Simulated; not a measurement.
# NbSnP6: one candidate of a structure search, part 2 of 3

Where does this trial cell of NbSnP6 go when cell and atoms are let free?

DFT PBE, scalar-relativistic, plane waves, PAW. Earlier steps stand in the parts before.

## Step 4: Spin check on a coarse mesh

Input file input.yaml:

```yaml
crystal:
  lattice:
    - [0.0, 4.9742830709, 4.9742830709]
    - [4.9742830709, 0.0, 4.9742830709]
    - [4.9742830709, 4.9742830709, 0.0]
  atoms:
    - { symbol: Nb, position: [0.0, 0.0, 0.0], spin: 1.0 }
    - { symbol: Sn, position: [0.5, 0.5, 0.5] }
    - { symbol: P, position: [0.7589347827, 0.2410652173, 0.2410652173] }
    - { symbol: P, position: [0.2410652173, 0.7589347827, 0.7589347827] }
    - { symbol: P, position: [0.2410652173, 0.7589347827, 0.2410652173] }
    - { symbol: P, position: [0.7589347827, 0.2410652173, 0.7589347827] }
    - { symbol: P, position: [0.2410652173, 0.2410652173, 0.7589347827] }
    - { symbol: P, position: [0.7589347827, 0.7589347827, 0.2410652173] }
basis:
  ecutwfc: 420
kpoints:
  mp_grid: { grid: [4, 4, 4] }
hamiltonian:
  xc: pbe
scf:
  occupations: { method: gaussian, width: 0.1 }
  lower_state_search: "off"
output:
  forces: true
  stress: true
  eigenvalues: true
  populations: true
magnetization:
  spin_polarized: true
```

Started as:

```console
> dft run input.yaml --threads 1 --pin off --max-ram 2048MiB --backend cpu --events-out ev --progress --plain --runs-dir out
```

Standard output (excerpt; [...] marks lines left out):

```text
[...]
SCF converged after 16 iterations
Magnetization: 0.0000 μB (28.5000 up, 28.5000 down)
Absolute magnetization: 0.0000 μB (∫|ρ↑−ρ↓|, with the PAW one-centre terms)
Spin contamination: 0.0000 ħ² per cell (⟨S²⟩ above its minimum at these occupations)
[...]
Free energy (F): -15102.550829 eV
[...]
E sigma→0 (E₀):  -15102.537307 eV
Entropy (-TS):   -0.027044 eV (-3.380 meV/atom)
Fermi energy:    3.687950 eV
[...]
  P = ⅓ Tr σ = 0.0839 GPa (0.839 kbar)
--- Band table (eV; the first three rows and the last of 16) ---
[...]
--- Löwdin populations: 8 sites ---
  site symbol       q [e]    m [muB]
     0     Nb     13.0297    -0.0000
     1     Sn     13.4186    -0.0000
     2      P      5.0323     0.0000
     3      P      5.0323     0.0000
     4      P      5.0323     0.0000
     5      P      5.0323     0.0000
     6      P      5.0323     0.0000
     7      P      5.0323     0.0000
  spilling = 0.006278 (of n_electrons = 57.000000)
```

Run time: 5.6 s. Hardware: 1 thread of AMD EPYC 9R45 (Zen 5), shared host; peak memory 0.63 GiB.

Per atom:

| atom | Löwdin electrons |
| --- | --- |
| Nb1 | 13.03 |
| Sn2 | 13.42 |
| P3 | 5.03 |
| P4 | 5.03 |
| P5 | 5.03 |
| P6 | 5.03 |
| P7 | 5.03 |
| P8 | 5.03 |

The Löwdin counts miss 0.36 of the 57 electrons, which the atomic orbitals do not span, so they are no charges.

The same cell is solved with trial moments on Nb. The largest site moment that stays is 0.00 μB and the cell's total 0.00 μB. The workflow keeps spin only above 0.25 μB on a site, so the next run goes without spin.

## Step 5: Relaxation on the finer mesh

The end of the coarse run is made exact in the group found at a tolerance of 0.06 Å and reduced to its primitive cell.

Changes to input.yaml since step 4:

```diff
@@ -6,3 +6,3 @@
   atoms:
-    - { symbol: Nb, position: [0.0, 0.0, 0.0], spin: 1.0 }
+    - { symbol: Nb, position: [0.0, 0.0, 0.0] }
     - { symbol: Sn, position: [0.5, 0.5, 0.5] }
@@ -17,3 +17,3 @@
 kpoints:
-  mp_grid: { grid: [4, 4, 4] }
+  mp_grid: { grid: [8, 8, 8] }
 hamiltonian:
@@ -22,3 +22,2 @@
   occupations: { method: gaussian, width: 0.1 }
-  lower_state_search: "off"
 output:
@@ -27,4 +26,10 @@
   eigenvalues: true
-  populations: true
-magnetization:
-  spin_polarized: true
+  write_density: true
+  write_potential: true
+  elf: true
+  volumetric_format: npy
+relax:
+  adjacent_minimum: "off"
+  f_tol: 0.01
+  max_steps: 80
+  cell: { stress_tol: 0.05 }
```

Started as:

```console
> dft run input.yaml --threads 1 --pin off --max-ram 2048MiB --backend cpu --events-out ev --progress --plain --runs-dir out
```

Standard output:

```text
Warning: RAYON_NUM_THREADS=1 ignored (pool sized by the plan → 1); use --threads N
[... 10 set-up lines as earlier in the session ...]
Crystal: 8 atoms, lattice volume = 246.162 Å³
Basis set: ecut = 420 eV, 4909 PW (Γ), exchange–correlation on 96×96×96 points (8 copies of the dense FFT grid, shifted against one another)
Bands: 37, of which v1, the nominal top of the filled ones, is band 29 counted from 1 (28 counted from 0)
[... 1 set-up line as earlier in the session ...]
Space group: Fm-3m (ITA 225), of the structure as read, at distance tolerance 6.3e-5 Å
k-points: 29 of 512
[... 10 set-up lines as earlier in the session ...]
SCF iter   1: F=—  HF=-15102.428537 eV  |F-HF|=—  |Δ(HF+E_count)|=         —  Δρ=2.16e-3  dr2=1.04e-2  ethr=1.77e-3  ⟨swp⟩=8.8  Hψ=5406  notcnv=0
preconditioner: auto → LDOS  [metal: Δε(μ)=0.015 eV  Ē_g=5.994 eV  σ=0.100 eV  W_gap=0.09  n_scr=50 (ndim 8)  ℏωp=14.8 eV  f_vac=0.126  D(μ)=6.79/eV (n_scr^D=58)  β→1.0]
SCF iter   2: F=—  HF=-15102.439354 eV  |F-HF|=—  |Δ(HF+E_count)|=   1.08e-2  Δρ=6.41e-4  dr2=1.37e-3  ethr=1.82e-5  ⟨swp⟩=2.2  Hψ=2178  notcnv=0  defer=5
SCF iter   3: F=—  HF=-15102.439416 eV  |F-HF|=—  |Δ(HF+E_count)|=   6.19e-5  Δρ=2.59e-4  dr2=3.13e-4  ethr=2.41e-6  ⟨swp⟩=2.2  Hψ=1849  notcnv=0  defer=5
SCF iter   4: F=—  HF=-15102.439375 eV  |F-HF|=—  |Δ(HF+E_count)|=   4.15e-5  Δρ=8.02e-5  dr2=1.74e-5  ethr=5.49e-7  ⟨swp⟩=3.0  Hψ=2199  notcnv=0  defer=5
SCF iter   5: F=—  HF=-15102.439286 eV  |F-HF|=—  |Δ(HF+E_count)|=   8.93e-5  Δρ=2.08e-5  dr2=2.02e-6  ethr=3.04e-8  ⟨swp⟩=2.1  Hψ=1845  notcnv=0  defer=5
SCF iter   6: F=—  HF=-15102.439286 eV  |F-HF|=—  |Δ(HF+E_count)|=   1.19e-7  Δρ=8.33e-6  dr2=1.85e-7  ethr=3.55e-9  ⟨swp⟩=2.5  Hψ=1761  notcnv=0  defer=5
SCF iter   7: F=-15102.439286 eV  HF=-15102.439286 eV  |F-HF|=4.61e-9  |Δ(HF+E_count)|=   1.27e-8  Δρ=1.22e-6  dr2=3.32e-9  ethr=1.75e-10  ⟨swp⟩=15.9  Hψ=9091  notcnv=0
SCF 1 converged in 7 iterations: F = -15102.439286 eV  dr2 = 3.32e-9
relax step   1: F+E_penalty+E_count = -15102.43928566 eV  Δ(F+E_penalty+E_count) = +0.000e0 eV  max|allowed force component| = 7.434e-2 eV/Å  Δτ_max = 0.0000 Å  P = +0.093 GPa  Ω = 246.162 Å³  (7 SCF iters, dr2 threshold 1.00e-7 eV, accepted)
Crystal: 8 atoms, lattice volume = 246.229 Å³
[... 2 set-up lines as earlier in the session ...]
iter 1 solved again at ethr=5.84e-6 eV; its pass at ethr=3.10e-3 eV (dr2=3.33e-3 eV) is discarded
SCF iter   1: F=—  HF=-15102.440817 eV  |F-HF|=—  |Δ(HF+E_count)|=         —  Δρ=6.13e-4  dr2=3.27e-3  ethr=5.84e-6  ⟨swp⟩=1.8  Hψ=4638  notcnv=0
preconditioner: auto → LDOS  [metal: Δε(μ)=0.028 eV  Ē_g=5.996 eV  σ=0.100 eV  W_gap=0.16  n_scr=50 (ndim 8)  ℏωp=14.8 eV  f_vac=0.117  D(μ)=6.78/eV (n_scr^D=58)  β→1.0]
SCF iter   2: F=—  HF=-15102.440585 eV  |F-HF|=—  |Δ(HF+E_count)|=   2.33e-4  Δρ=4.30e-4  dr2=1.55e-3  ethr=5.74e-6  ⟨swp⟩=2.0  Hψ=1423  notcnv=0
SCF iter   3: F=—  HF=-15102.440400 eV  |F-HF|=—  |Δ(HF+E_count)|=   1.85e-4  Δρ=4.26e-5  dr2=1.60e-5  ethr=2.72e-6  ⟨swp⟩=2.0  Hψ=1381  notcnv=0
SCF iter   4: F=—  HF=-15102.440311 eV  |F-HF|=—  |Δ(HF+E_count)|=   8.91e-5  Δρ=7.16e-6  dr2=1.30e-7  ethr=6.06e-10  ⟨swp⟩=12.7  Hψ=10222  notcnv=0
SCF iter   5: F=-15102.440311 eV  HF=-15102.440311 eV  |F-HF|=2.40e-9  |Δ(HF+E_count)|=   6.81e-8  Δρ=2.00e-6  dr2=1.08e-8  ethr=2.28e-10  ⟨swp⟩=8.3  Hψ=7828  notcnv=0
SCF 2 converged in 5 iterations: F = -15102.440311 eV  dr2 = 1.08e-8
relax step   2: F+E_penalty+E_count = -15102.44031084 eV  Δ(F+E_penalty+E_count) = -1.025e-3 eV  max|allowed force component| = 1.214e-2 eV/Å  Δτ_max = 0.0055 Å  P = -0.028 GPa  Ω = 246.229 Å³  energy of the carried Pulay correction = -8.514e-6 eV  (5 SCF iters, dr2 threshold 3.45e-7 eV, accepted)
Crystal: 8 atoms, lattice volume = 246.156 Å³
iter 1 solved again at ethr=1.35e-7 eV; its pass at ethr=3.10e-3 eV (dr2=7.72e-5 eV) is discarded
SCF iter   1: F=—  HF=-15102.440450 eV  |F-HF|=—  |Δ(HF+E_count)|=         —  Δρ=9.06e-5  dr2=7.71e-5  ethr=1.35e-7  ⟨swp⟩=1.7  Hψ=4626  notcnv=0
preconditioner: auto → LDOS  [metal: Δε(μ)=0.028 eV  Ē_g=5.994 eV  σ=0.100 eV  W_gap=0.15  n_scr=50 (ndim 8)  ℏωp=14.8 eV  f_vac=0.117  D(μ)=6.77/eV (n_scr^D=58)  β→1.0]
SCF iter   2: F=—  HF=-15102.440444 eV  |F-HF|=—  |Δ(HF+E_count)|=   5.85e-6  Δρ=6.74e-5  dr2=3.84e-5  ethr=1.35e-7  ⟨swp⟩=2.0  Hψ=1423  notcnv=0
SCF iter   3: F=—  HF=-15102.440441 eV  |F-HF|=—  |Δ(HF+E_count)|=   3.30e-6  Δρ=6.23e-6  dr2=3.56e-7  ethr=6.74e-8  ⟨swp⟩=2.0  Hψ=1393  notcnv=0
SCF iter   4: F=—  HF=-15102.440351 eV  |F-HF|=—  |Δ(HF+E_count)|=   8.94e-5  Δρ=1.45e-6  dr2=1.00e-8  ethr=6.25e-10  ⟨swp⟩=3.0  Hψ=1789  notcnv=0
SCF iter   5: F=-15102.440351 eV  HF=-15102.440351 eV  |F-HF|=1.89e-10  |Δ(HF+E_count)|=   1.39e-9  Δρ=4.22e-7  dr2=6.85e-10  ethr=1.62e-11  ⟨swp⟩=10.3  Hψ=7483  notcnv=0
SCF 3 converged in 5 iterations: F = -15102.440351 eV  dr2 = 6.85e-10
relax step   3: F+E_penalty+E_count = -15102.44035145 eV  Δ(F+E_penalty+E_count) = -4.060e-5 eV  max|allowed force component| = 4.176e-6 eV/Å  Δτ_max = 0.0007 Å  P = -0.000 GPa  Ω = 246.156 Å³  energy of the carried Pulay correction = +8.203e-7 eV  (5 SCF iters, dr2 threshold 9.21e-9 eV, accepted)
Initial wavefunctions: pseudopotential atomic-orbital guess (no wavefunctions were taken with the density)
iter 1 solved again at ethr=1.09e-6 eV; its pass at ethr=3.10e-3 eV (dr2=6.19e-4 eV) is discarded
SCF iter   1: F=—  HF=-15102.440439 eV  |F-HF|=—  |Δ(HF+E_count)|=         —  Δρ=2.34e-6  dr2=2.02e-8  ethr=1.09e-6  ⟨swp⟩=3.6  Hψ=8347  notcnv=0
eigensolver tolerance schedule: the retry pair's looser diagonalisation over-reported the residual by 30577.15 of it (diagonalisation noise at an unbounded share of the residual, at the tolerance the schedule requests for it); recorded, not acted on — ethr = c·dr2/N_el stays at c = 1.0e-1
preconditioner: auto → LDOS  [metal: Δε(μ)=0.028 eV  Ē_g=5.995 eV  σ=0.100 eV  W_gap=0.16  n_scr=50 (ndim 8)  ℏωp=14.8 eV  f_vac=0.117  D(μ)=6.77/eV (n_scr^D=58)  β→1.0]
SCF iter   2: F=—  HF=-15102.440351 eV  |F-HF|=—  |Δ(HF+E_count)|=   8.78e-5  Δρ=2.30e-6  dr2=1.80e-8  ethr=3.55e-11  ⟨swp⟩=4.6  Hψ=3298  notcnv=0
SCF iter   3: F=—  HF=-15102.440351 eV  |F-HF|=—  |Δ(HF+E_count)|=   3.63e-9  Δρ=1.10e-6  dr2=4.59e-9  ethr=3.16e-11  ⟨swp⟩=2.3  Hψ=1465  notcnv=0
SCF iter   4: F=—  HF=-15102.440351 eV  |F-HF|=—  |Δ(HF+E_count)|=  7.20e-10  Δρ=7.62e-7  dr2=2.29e-9  ethr=8.05e-12  ⟨swp⟩=1.1  Hψ=1082  notcnv=0
SCF iter   5: F=—  HF=-15102.440351 eV  |F-HF|=—  |Δ(HF+E_count)|=  5.31e-10  Δρ=3.34e-7  dr2=3.87e-10  ethr=4.01e-12  ⟨swp⟩=2.4  Hψ=1499  notcnv=0
SCF iter   6: F=—  HF=-15102.440351 eV  |F-HF|=—  |Δ(HF+E_count)|=  2.18e-11  Δρ=2.74e-7  dr2=2.77e-10  ethr=1.00e-12  ⟨swp⟩=2.2  Hψ=1659  notcnv=0
SCF iter   7: F=-15102.440351 eV  HF=-15102.440351 eV  |F-HF|=5.46e-11  |Δ(HF+E_count)|=  6.18e-11  Δρ=1.38e-7  dr2=7.10e-11  ethr=1.00e-12  ⟨swp⟩=9.1  Hψ=6632  notcnv=0
SCF 4 converged in 7 iterations: F = -15102.440351 eV  dr2 = 7.10e-11
relax step   4: F+E_penalty+E_count = -15102.44035145 eV  Δ(F+E_penalty+E_count) = -3.820e-10 eV  max|allowed force component| = 1.226e-5 eV/Å  Δτ_max = 0.0000 Å  P = +0.000 GPa  Ω = 246.156 Å³  stress off target by 4.47e-5 GPa  SCF on the basis re-selected at this cell (its energy is not comparable with the rows above)  (7 SCF iters)
basis re-selected at this cell: Δ(F+E_penalty+E_count) = -3.820e-10 eV, ΔP = +0.000 GPa vs the last step (what re-selecting the basis moved, of the pressure what is left beyond the Pulay correction that the steps carried, after the strain that the cell walked since its last selection, with what the two solves' SCF thresholds leave and, on support functions, any second-order correction that the steps lacked; it is no measure of the basis error at this ecutwfc). This SCF's stress stands 4.47e-5 GPa from its target on what of the cell is left free (relax.cell.stress_tol is 5.00e-2 GPa) and its largest allowed force component is 1.23e-5 eV/Å (relax.f_tol is 1.00e-2 eV/Å): within both
SCF converged after 7 iterations
Free energy (F): -15102.440351 eV
Harris-Foulkes:  -15102.440351 eV  (|F-HF|=5.46e-11)
Internal energy: -15102.406488 eV  (E = F + TS)
E sigma→0 (E₀):  -15102.423420 eV
Entropy (-TS):   -0.033863 eV (-4.233 meV/atom)
Fermi energy:    3.791062 eV
--- Per-component energies (eV) ---
  E_band       = -483.525396
  E_kinetic    = 983.387767
  E_local      = -4130.792409  (includes V_loc(G=0)·N_el)
  E_nonlocal   = 292.327777
  E_hartree    = 1770.364233
  E_xc         = -912.103969
  E_vxc        = -654.056315  (∫ρ·V_xc dr)
  E_paw        = -10630.284131  (= ΣΔE_a)
  E_vpaw       = -515.120646  (= ΣTr[D̂ρ^β])
  E_aug_tail   = 0.000024  (compensation charges beyond the density's cutoff)
  E_ewald      = -2475.305780
  E_smearing   = -0.033863  (= −TS)
  E_closure    = -0.000000  (closes the sum)
  Σ components = -15102.440351   (vs F -15102.440351, Δ=0.00e0)
--- Forces (eV/Å), atoms counted from 1 ---
  atom   1  Nb    -0.00000000    -0.00000000     0.00000000
  atom   2  Sn     0.00000000    -0.00000000     0.00000000
  atom   3  P     -0.00001226     0.00000000    -0.00000000
  atom   4  P      0.00001226    -0.00000000     0.00000000
  atom   5  P      0.00000000    -0.00001226     0.00000000
  atom   6  P     -0.00000000     0.00001226    -0.00000000
  atom   7  P      0.00000000     0.00000000    -0.00001226
  atom   8  P     -0.00000000    -0.00000000     0.00001226
  max |Σ_I F_I| component: 7.98e-17 eV/Å
--- Stress (GPa, compression-positive) ---
        0.000045       0.000000       0.000000
        0.000000       0.000045       0.000000
        0.000000       0.000000       0.000045
  P = ⅓ Tr σ = 0.0000 GPa (0.000 kbar)
--- Band table (eV; the first three rows and the last of 29) ---
  k-point 0: bands = ["-51.1485", "-27.3471", "-27.3471", "-27.3471", "-17.9740", "-17.9740", "-17.8650", "-17.8650", "-17.8650", "-7.9898", "-5.7253", "-5.7253", "-5.7253", "-5.3085", "-5.3085", "-3.7816", "0.1011", "0.1011", "0.1011", "0.4927", "0.4927", "0.4927", "1.3542", "1.3542", "3.8340", "3.8340", "3.8340", "4.3008", "4.3008", "4.3008", "4.4022", "4.9051", "4.9051", "4.9051", "5.4005", "5.4005", "5.4005"]
  k-point 1: bands = ["-51.1485", "-27.3471", "-27.3471", "-27.3471", "-17.9740", "-17.9740", "-17.8650", "-17.8650", "-17.8650", "-7.9475", "-5.8999", "-5.7511", "-5.7511", "-5.2790", "-5.2790", "-3.5669", "-0.0242", "0.0088", "0.0088", "0.5477", "0.5477", "0.5489", "1.5080", "1.5080", "3.6034", "3.6034", "3.7268", "3.8772", "4.2927", "4.2927", "4.7089", "5.1408", "5.1408", "5.1997", "5.2585", "5.2585", "5.3181"]
  k-point 2: bands = ["-51.1485", "-27.3471", "-27.3471", "-27.3471", "-17.9740", "-17.9740", "-17.8650", "-17.8650", "-17.8650", "-7.8265", "-6.2659", "-5.8028", "-5.8028", "-5.2181", "-5.2181", "-3.0902", "-0.3352", "-0.1634", "-0.1634", "0.6991", "0.6999", "0.6999", "1.8370", "1.8370", "3.0182", "3.1602", "3.1602", "4.0032", "4.4053", "4.4053", "4.8933", "4.8933", "5.0775", "5.1015", "5.4759", "5.4759", "5.6132"]
  k-point 28: bands = ["-51.1485", "-27.3471", "-27.3471", "-27.3471", "-17.9741", "-17.9740", "-17.8650", "-17.8650", "-17.8650", "-7.5432", "-6.5835", "-5.8370", "-5.8370", "-5.6107", "-5.1855", "-2.6033", "-0.5089", "0.5689", "0.5689", "0.8976", "0.8976", "1.2805", "1.2995", "1.9395", "2.8270", "2.8270", "3.2318", "3.2318", "3.2702", "3.3473", "3.4130", "4.5700", "4.5700", "5.0869", "5.9637", "5.9637", "6.6103"]
--- Relaxed structure (3 steps of the walk, 3 accepted, 1 SCFs on fresh bases) ---
  F+E_penalty+E_count = -15102.44035145 eV   max|allowed force component| = 1.226e-5 eV/Å   (the final SCF, on the basis selected at the relaxed cell)
  cell:  # Å, volume = 246.1559 Å³
    - [2.292917414803016e-34, 4.974240035061777, 4.974240035061777]
    - [4.974240035061777, 8.534748155100113e-34, 4.974240035061777]
    - [4.974240035061777, 4.974240035061777, 9.80859116332401e-34]
  atoms:
    - { symbol: Nb, position: [-1.9071630773782472e-20, -1.634711209181356e-20, 1.634711209181364e-20] }
    - { symbol: Sn, position: [0.5, 0.5, 0.5] }
    - { symbol: P, position: [0.7584540696622748, 0.24154593033772515, 0.2415459303377252] }
    - { symbol: P, position: [0.2415459303377252, 0.7584540696622748, 0.7584540696622748] }
    - { symbol: P, position: [0.24154593033772515, 0.7584540696622748, 0.2415459303377252] }
    - { symbol: P, position: [0.7584540696622748, 0.2415459303377252, 0.7584540696622748] }
    - { symbol: P, position: [0.24154593033772515, 0.24154593033772515, 0.7584540696622748] }
    - { symbol: P, position: [0.7584540696622748, 0.7584540696622748, 0.2415459303377252] }
```

It took 24 s on 1 thread of AMD EPYC 9R45 (Zen 5), shared host; peak memory 0.68 GiB.

Step by step:

| step | E - E(step 1) (eV/cell) | largest force component (eV/Å) | pressure (GPa) | volume (Å³) |
| --- | --- | --- | --- | --- |
| 1 | 0.0000 | 0.0743 | 0.09 | 246.16 |
| 2 | -0.0010 | 0.0121 | -0.03 | 246.23 |
| 3 | -0.0011 | 0.0000 | 0.00 | 246.16 |
| 4 | -0.0011 | 0.0000 | 0.00 | 246.16 |

Step 1 is the start. Step 4 repeats the geometry before it on a plane-wave basis chosen anew for that cell, so its energy need not be comparable with the rows above.

Lengths and angles in the start's conventional setting:

|  | before | after | change |
| --- | --- | --- | --- |
| a (Å) | 9.949 | 9.948 | 0.0 % |
| b (Å) | 9.949 | 9.948 | 0.0 % |
| c (Å) | 9.949 | 9.948 | 0.0 % |
| volume (Å³/atom) | 30.77 | 30.77 | 0.0 % |
| shortest distance (Å) | 2.398 | 2.403 | +0.2 % |
| space group (0.01 Å) | Fm-3m | Fm-3m | same |

The run keeps the 48 symmetry operations of the start, so it could not have lowered the symmetry.

Axes a, b and c in the maps are those of this run's conventional cell (a, b, c = 9.948, 9.948, 9.948 Å).

Density in a lattice plane of the grid's cell (edges 9.95 and 9.95 Å, at 0.000 of the third edge), which holds Nb and Sn and P.

Ten even steps from ' ' (0.01 e/Å³) to '@' (16.78 e/Å³):
```
::..                  ..--..                  ..
                                                
                                                
                                                
                                                
                                                
                                                
                                                
--..                  ..::..                  ..
@@==                  ::::::                  ==
--..                  ..::..                  ..
                                                
                                                
                                                
                                                
                                                
                                                
                                                
::..                  ..--..                  ..
::::                  ==@@==                  ::
```
Columns run along the first of these edges and rows up along the second, over one cell in 24 and 20 even steps from the bottom left corner. Atoms in the plane (fractional): Nb at (0.00, 0.00), Nb at (0.50, 0.50), Sn at (0.00, 0.50), Sn at (0.50, 0.00), P at (0.24, 0.00), P at (0.74, 0.50), P at (0.26, 0.50), P at (0.76, 1.00), P at (0.00, 0.24), P at (0.50, 0.74), P at (0.00, 0.76), P at (0.50, 0.26).

ELF in the same plane.

Ten even steps from '0' (0.00) to '9' (0.86):
```
883597489531013598479538
322479986333333368997422
887434531268886213543478
279720001699899610002797
029830003892029830003892
899610002797279720001699
886213543478887434531268
333368997422322479986333
013598479538883597489531
002595019567076591059520
013598479538883597489531
333368997422322479986333
886213543478887434531268
899610002797279720001699
029830003892029830003892
279720001699899610002797
887434531268886213543478
322479986333333368997422
883597489531013598479538
076591059520002595019567
```
Columns run along the first of these edges and rows up along the second, over one cell in 24 and 20 even steps from the bottom left corner. Atoms in the plane (fractional): Nb at (0.00, 0.00), Nb at (0.50, 0.50), Sn at (0.00, 0.50), Sn at (0.50, 0.00), P at (0.24, 0.00), P at (0.74, 0.50), P at (0.26, 0.50), P at (0.76, 1.00), P at (0.00, 0.24), P at (0.50, 0.74), P at (0.00, 0.76), P at (0.50, 0.26).

Both are smooth fields of the valence electrons: close to the nuclei they are not physical.

Maxima of ELF outside the ion cores: 0.88 in the shell around P, 0.8 Å from P.

(Continued in part 3 of 3.)
